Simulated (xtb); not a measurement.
# C2H5BrOSi (SMILES O=CC[SiH2]Br) at GFN0-xTB

Aim: the vertical singlet–triplet gap of C2H5BrOSi at GFN0-xTB, from 2 runs. 

The calculation is run with xtb 6.7.1.

19 further runs of the same task are left out: 19 set aside as unsound or not needed.

## 1. The molecule

C2H5BrOSi: 10 atoms, total charge 0, spin state singlet. As SMILES, `O=CC[SiH2]Br`. The shape is that of a GFN2-xTB optimisation. This is one conformer, not always the lowest.

Bond lengths: O1–C2 1.201 Å, C2–C3 1.484 Å, C3–Si4 1.911 Å, Si4–Br5 2.213 Å, C2–H6 1.108 Å, C3–H7 1.089 Å, C3–H8 1.089 Å, Si4–H9 1.451 Å, Si4–H10 1.455 Å. Some angles: O1–C2–C3 124.6°, C2–C3–Si4 108.1°, C3–Si4–Br5 107.2°, O1–C2–H6 121.1°, C3–C2–H6 114.2°, C2–C3–H7 111.1°, C2–C3–H8 109.9°, Si4–C3–H7 110.2°, Si4–C3–H8 107.8°, C3–Si4–H9 112.2°.

## 2. Energy and gradient at GFN0-xTB

.CHRG

```
0
```

.UHF

```
0
```

coord

```
$coord angs
    -1.8873700     0.7255600     1.2050900  O
    -0.6921500     0.7634900     1.0914900  C
     0.1570300    -0.3953600     0.7185500  C
     0.2602400    -0.4667200    -1.1884300  Si
     1.5002900     1.2456900    -1.8418100  Br
    -0.1354800     1.7133100     1.2159300  H
     1.1544600    -0.3038400     1.1459900  H
    -0.3060200    -1.3198200     1.0613600  H
    -1.0383200    -0.3016200    -1.8149800  H
     0.9873200    -1.6606800    -1.5931800  H
$end
```

On the command line:

```console
xtb --grad --gfn0 -- coord > out.txt
```

Log:

```text
* xtb version 6.7.1
[...]
[WARNING] Please study the warnings concerning your input carefully
-1- prog_main_parseArguments: The use of '--gfn0' is discouraged, please use '--gfn 0' next time
########################################################################
[...]
          :  # basis functions                  42          :
[...]
          :  # electrons                        30          :
[...]
 Zeroth order Hamiltonian       ...        0 min,  0.000 sec ( 18.630%)
[...]
         ::                     SUMMARY                     ::
         :::::::::::::::::::::::::::::::::::::::::::::::::::::
         :: total energy             -15.772832880447 Eh    ::
         :: gradient norm              0.017097980652 Eh/a0 ::
         :: HOMO-LUMO gap              3.506498068559 eV    ::
         ::.................................................::
         :: H0 energy                -15.806276059538 Eh    ::
         :: repulsion energy           0.151474026913 Eh    ::
         :: electrostat energy        -0.102733364177 Eh    ::
         :: -> Gsolv                   0.000000000000 Eh    ::
         ::    -> Gsasa                0.000000000000 Eh    ::
         ::    -> Gshift               0.000000000000 Eh    ::
         :: dispersion energy         -0.002834868859 Eh    ::
         :: short-range corr.         -0.012462614785 Eh    ::
         :: add. restraining           0.000000000000 Eh    ::
         :: total charge              -0.000000000000 e     ::
         :::::::::::::::::::::::::::::::::::::::::::::::::::::
[...]
        15        2.0000           -0.4040128             -10.9937 (HOMO)
        16                         -0.2751513              -7.4872 (LUMO)
[...]
     #   Z          covCN         q      C6AA      α(0)
     1   8          0.856    -0.479    23.240     6.469
     2   6          2.798     0.357    22.133     7.682
     3   6          3.701    -0.482    35.402     8.607
     4  14          3.586     0.545   136.770    21.692
     5  35          0.829    -0.292   188.532    22.152
     6   1          0.922     0.074     2.045     2.236
     7   1          0.925     0.169     1.271     1.763
     8   1          0.925     0.194     1.128     1.661
     9   1          0.921    -0.032     3.681     3.001
    10   1          0.920    -0.054     4.202     3.206
[...]
     #   Z sym  total        # sym  WBO       # sym  WBO       # sym  WBO
 ---------------------------------------------------------------------------
     1   8      2.038 --     2      1.841
     2   6      3.896 --     1      1.841     3      1.064     6      0.942
     3   6      3.927 --     2      1.064     7      0.946     8      0.944
                             4      0.842
     4  14      3.901 --     5      1.154     9      0.879    10      0.877
                             3      0.842
     5  35      1.231 --     4      1.154
     6   1      0.994 --     2      0.942
     7   1      0.983 --     3      0.946
     8   1      0.991 --     3      0.944
     9   1      0.921 --     4      0.879
    10   1      0.919 --     4      0.877
 ---------------------------------------------------------------------------
[...]
          | TOTAL ENERGY              -15.772832880447 Eh   |
          | GRADIENT NORM               0.017097980652 Eh/α |
          | HOMO-LUMO GAP               3.506498068559 eV   |
           -------------------------------------------------
[...]
```

Standard error:

```text
normal termination of xtb
```

Wall time 0.021 s (1 thread of Arm Neoverse V1, shared host).

## 3. The triplet at the same level

start.xyz

```xyz
10

O     -1.88737     0.72556     1.20509
C     -0.69215     0.76349     1.09149
C      0.15703    -0.39536     0.71855
Si     0.26024    -0.46672    -1.18843
Br     1.50029     1.24569    -1.84181
H     -0.13548     1.71331     1.21593
H      1.15446    -0.30384     1.14599
H     -0.30602    -1.31982     1.06136
H     -1.03832    -0.30162    -1.81498
H      0.98732    -1.66068    -1.59318
```

On the command line:

```console
xtb start.xyz --grad --chrg 0 --uhf 2 --gfn 0 | tee out.txt
```

Log, shortened:

```text
* xtb version 6.7.1
[...]
          :  # basis functions                  42          :
[...]
          :  # electrons                        30          :
[...]
 Zeroth order Hamiltonian       ...        0 min,  0.000 sec ( 14.629%)
[...]
         ::                     SUMMARY                     ::
         :::::::::::::::::::::::::::::::::::::::::::::::::::::
         :: total energy             -15.643971474548 Eh    ::
         :: gradient norm              0.116566437746 Eh/a0 ::
         :: HOMO-LUMO gap              0.929489579877 eV    ::
         ::.................................................::
         :: H0 energy                -15.677414653639 Eh    ::
         :: repulsion energy           0.151474026913 Eh    ::
         :: electrostat energy        -0.102733364177 Eh    ::
         :: -> Gsolv                   0.000000000000 Eh    ::
         ::    -> Gsasa                0.000000000000 Eh    ::
         ::    -> Gshift               0.000000000000 Eh    ::
         :: dispersion energy         -0.002834868859 Eh    ::
         :: short-range corr.         -0.012462614785 Eh    ::
         :: add. restraining           0.000000000000 Eh    ::
         :: total charge              -0.000000000000 e     ::
         :::::::::::::::::::::::::::::::::::::::::::::::::::::
[...]
        16        1.0000           -0.2751513              -7.4872 (HOMO)
        17                         -0.2409932              -6.5578 (LUMO)
[...]
          | TOTAL ENERGY              -15.643971474548 Eh   |
          | GRADIENT NORM               0.116566437746 Eh/α |
          | HOMO-LUMO GAP               0.929489579877 eV   |
           -------------------------------------------------
[...]
```

Standard error:

```text
normal termination of xtb
```

It took 0.022 s on 1 thread of Arm Neoverse V1, shared host.

## 4. Summary of results

Level: GFN0-xTB.

```
                                        quantity         value
                           singlet: total energy  -15.77283 Eh
                          singlet: dipole moment        2.67 D
                            singlet: HOMO energy     -10.99 eV
                            singlet: LUMO energy      -7.49 eV
                          singlet: HOMO–LUMO gap       3.51 eV
                      singlet: dispersion energy  -7.44 kJ/mol
               singlet: largest force on an atom    0.437 eV/Å
         singlet: mean polarisability (D4 model)    78.5 bohr³
                           triplet: total energy  -15.64397 Eh
                          triplet: dipole moment        2.39 D
            triplet: HOMO energy (partly filled)      -7.49 eV
                            triplet: LUMO energy      -6.56 eV
                      triplet: dispersion energy  -7.44 kJ/mol
               triplet: largest force on an atom    4.196 eV/Å
         triplet: mean polarisability (D4 model)    78.5 bohr³
vertical energy of the triplet above the singlet      3.506 eV
```

The method runs without spin polarisation, so open shells lack the exchange term that lowers high spin: such gaps come out too high and can have the wrong sign. The largest force (singlet) is 0.44 eV/Å: the shape isn't a stationary point for this species at this level. At this shape the triplet lies 3.51 eV (81 kcal/mol) above the singlet.
